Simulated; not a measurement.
# PtPbS3: what a guessed cell relaxes into

Where does this trial cell of PtPbS3 go when cell and atoms are let free?

Computed with an electronic-structure code (DFT PBE, scalar-relativistic, plane waves, PAW, unless a step's input says otherwise).

## (1) The starting structure

Symmetry: Pm-3m, No. 221, cubic system. The conventional cell has a = 4.684 Å, b = 4.684 Å, c = 4.684 Å, α = 90.00°, β = 90.00°, γ = 90.00°. Around Pt (site symmetry m-3m) lie 6 S at 2.34 Å. Around Pb (site symmetry m-3m) lie 12 S at 3.31 Å. S (site symmetry 4/mmm) has 2 Pt at 2.34 Å and 4 Pb at 3.31 Å as nearest neighbours.

Structure file:

```xyz
5
Lattice="4.6841 0.0000 0.0000 0.0000 4.6841 0.0000 0.0000 0.0000 4.6841" Properties=species:S:1:pos:R:3 pbc="T T T"
Pt    0.0000    0.0000    0.0000
Pb    2.3421    2.3421    2.3421
S     2.3421    0.0000    0.0000
S     0.0000    2.3421    0.0000
S     0.0000    0.0000    2.3421
```

A structure generator made this guess: perovskite family, tilts a0a0a0 (Pm-3m, No. 221). Its size is a rough estimate.

## (2) Probe: one point on a coarse mesh

Input file input.yaml:

```yaml
crystal:
  lattice:
    - [4.68410726, 0.0, 0.0]
    - [0.0, 4.68410726, 0.0]
    - [0.0, 0.0, 4.68410726]
  atoms:
    - { symbol: Pt, position: [0.0, 0.0, 0.0] }
    - { symbol: Pb, position: [0.5, 0.5, 0.5] }
    - { symbol: S, position: [0.5, 0.0, 0.0] }
    - { symbol: S, position: [0.0, 0.5, 0.0] }
    - { symbol: S, position: [0.0, 0.0, 0.5] }
basis:
  ecutwfc: 420
kpoints:
  mp_grid: { grid: [4, 4, 4] }
hamiltonian:
  xc: pbe
scf:
  occupations: { method: gaussian, width: 0.1 }
  lower_state_search: "off"
output:
  forces: true
  stress: true
  eigenvalues: true
```

On the command line:

```console
$ dft run input.yaml --threads 1 --pin off --max-ram 2048MiB --backend cpu --events-out ev --progress --plain --runs-dir out
```

Standard output (excerpt; [...] marks lines left out):

```text
[...]
SCF converged after 6 iterations
Free energy (F): -27135.209642 eV
[...]
E sigma→0 (E₀):  -27135.192044 eV
Entropy (-TS):   -0.035196 eV (-7.039 meV/atom)
Fermi energy:    9.753240 eV
[...]
--- Forces (eV/Å), atoms counted from 1 ---
  atom   1  Pt    -0.00000000     0.00000000     0.00000000
  atom   2  Pb     0.00000000    -0.00000000     0.00000000
  atom   3  S     -0.00000000    -0.00000000     0.00000000
  atom   4  S      0.00000000     0.00000000    -0.00000000
  atom   5  S      0.00000000     0.00000000     0.00000000
[...]
--- Stress (GPa, compression-positive) ---
        5.993225      -0.000000       0.000000
       -0.000000       5.993225       0.000000
        0.000000       0.000000       5.993225
  P = ⅓ Tr σ = 5.9932 GPa (59.932 kbar)
--- Band table (eV; the first three rows and the last of 10) ---
[...]
```

Run time: 2 s. Hardware: 1 thread of Arm Neoverse V1, shared host; peak memory 0.35 GiB.

From the probe: pressure 6.0 GPa, largest force 0.00 eV/Å, gap on this mesh none (metal). A guess like this is first relaxed loosely on the coarse mesh.

## (3) A loose first relaxation

input.yaml: that of step 2 with these lines changed.

```diff
@@ -24 +24,6 @@
   eigenvalues: true
+relax:
+  adjacent_minimum: "off"
+  f_tol: 0.04
+  max_steps: 70
+  cell: { stress_tol: 0.4 }
```

On the command line:

```console
$ dft run input.yaml --threads 1 --pin off --max-ram 2048MiB --backend cpu --events-out ev --progress --plain --runs-dir out
```

Standard output (excerpt; [...] marks lines left out):

```text
Warning: RAYON_NUM_THREADS=1 ignored (pool sized by the plan → 1); use --threads N
[...]
Pseudopotentials: kind: paw
Pseudopotential: Pt, paw, valence charge 18, recommended cutoff 420 eV (normal), Pt.paw
Pseudopotential: Pb, paw, valence charge 14, recommended cutoff 420 eV (normal), Pb.paw
Pseudopotential: S, paw, valence charge 6, recommended cutoff 420 eV (normal), S.paw
Functional definition: PBE
[...]
Crystal: 5 atoms, lattice volume = 102.773 Å³
Basis set: ecut = 420 eV, 2007 PW (Γ), exchange–correlation on 64×64×64 points (8 copies of the dense FFT grid, shifted against one another)
Bands: 30, of which v1, the nominal top of the filled ones, is band 25 counted from 1 (24 counted from 0)
Symmetry: 48 space group operations
Space group: Pm-3m (ITA 221), of the structure as read, at distance tolerance 4.7e-5 Å
k-points: 10 of 64
[...]
       -0.031971       0.000000       0.000000
        0.000000      -0.031971      -0.000000
        0.000000      -0.000000      -0.031971
  P = ⅓ Tr σ = -0.0320 GPa (-0.320 kbar)
--- Band table (eV; the first three rows and the last of 10) ---
[...]
--- Relaxed structure (2 steps of the walk, 2 accepted, 1 SCFs on fresh bases) ---
  F+E_penalty+E_count = -27135.32907542 eV   max|allowed force component| = 1.338e-29 eV/Å   (the final SCF, on the basis selected at the relaxed cell)
  cell:  # Å, volume = 109.5969 Å³
    - [4.785560611251342, -7.693688892421926e-34, -1.6691392851356043e-33]
    - [-7.693688892421926e-34, 4.785560611251342, 1.2839532962581572e-34]
    - [-1.5407439555097887e-33, 0.0, 4.785560611251342]
  atoms:
    - { symbol: Pt, position: [-9.593795119250855e-36, 1.284883274899668e-36, -5.996121949531785e-37] }
    - { symbol: Pb, position: [0.5, 0.5, 0.5] }
    - { symbol: S, position: [0.5, -4.2829442496655146e-37, -4.0259675946855965e-36] }
    - { symbol: S, position: [4.1116264796789346e-36, 0.5, 2.569766549799341e-37] }
    - { symbol: S, position: [1.0964337279143833e-35, 4.2829442496655605e-37, 0.5] }
```

It took 6.9 s on 1 thread of Arm Neoverse V1, shared host; peak memory 0.37 GiB.

The steps of the relaxation:

| step | E - E(step 1) (eV/cell) | largest force component (eV/Å) | pressure (GPa) | volume (Å³) |
| --- | --- | --- | --- | --- |
| 1 | 0.0000 | 0.0000 | 5.99 | 102.77 |
| 2 | -0.1185 | 0.0000 | -0.03 | 109.60 |
| 3 | -0.1194 | 0.0000 | -0.03 | 109.60 |

Step 1 is the start. Step 3 repeats the geometry before it on a plane-wave basis chosen anew for that cell, so its energy need not be comparable with the rows above.

|  | before | after | change |
| --- | --- | --- | --- |
| a (Å) | 4.684 | 4.786 | +2.2 % |
| b (Å) | 4.684 | 4.786 | +2.2 % |
| c (Å) | 4.684 | 4.786 | +2.2 % |
| volume (Å³/atom) | 20.55 | 21.92 | +6.6 % |
| shortest distance (Å) | 2.342 | 2.393 | +2.2 % |
| space group (0.01 Å) | Pm-3m | Pm-3m | same |

The run keeps the 48 symmetry operations of the start, so it could not have lowered the symmetry.

[end of part 1 of 2]
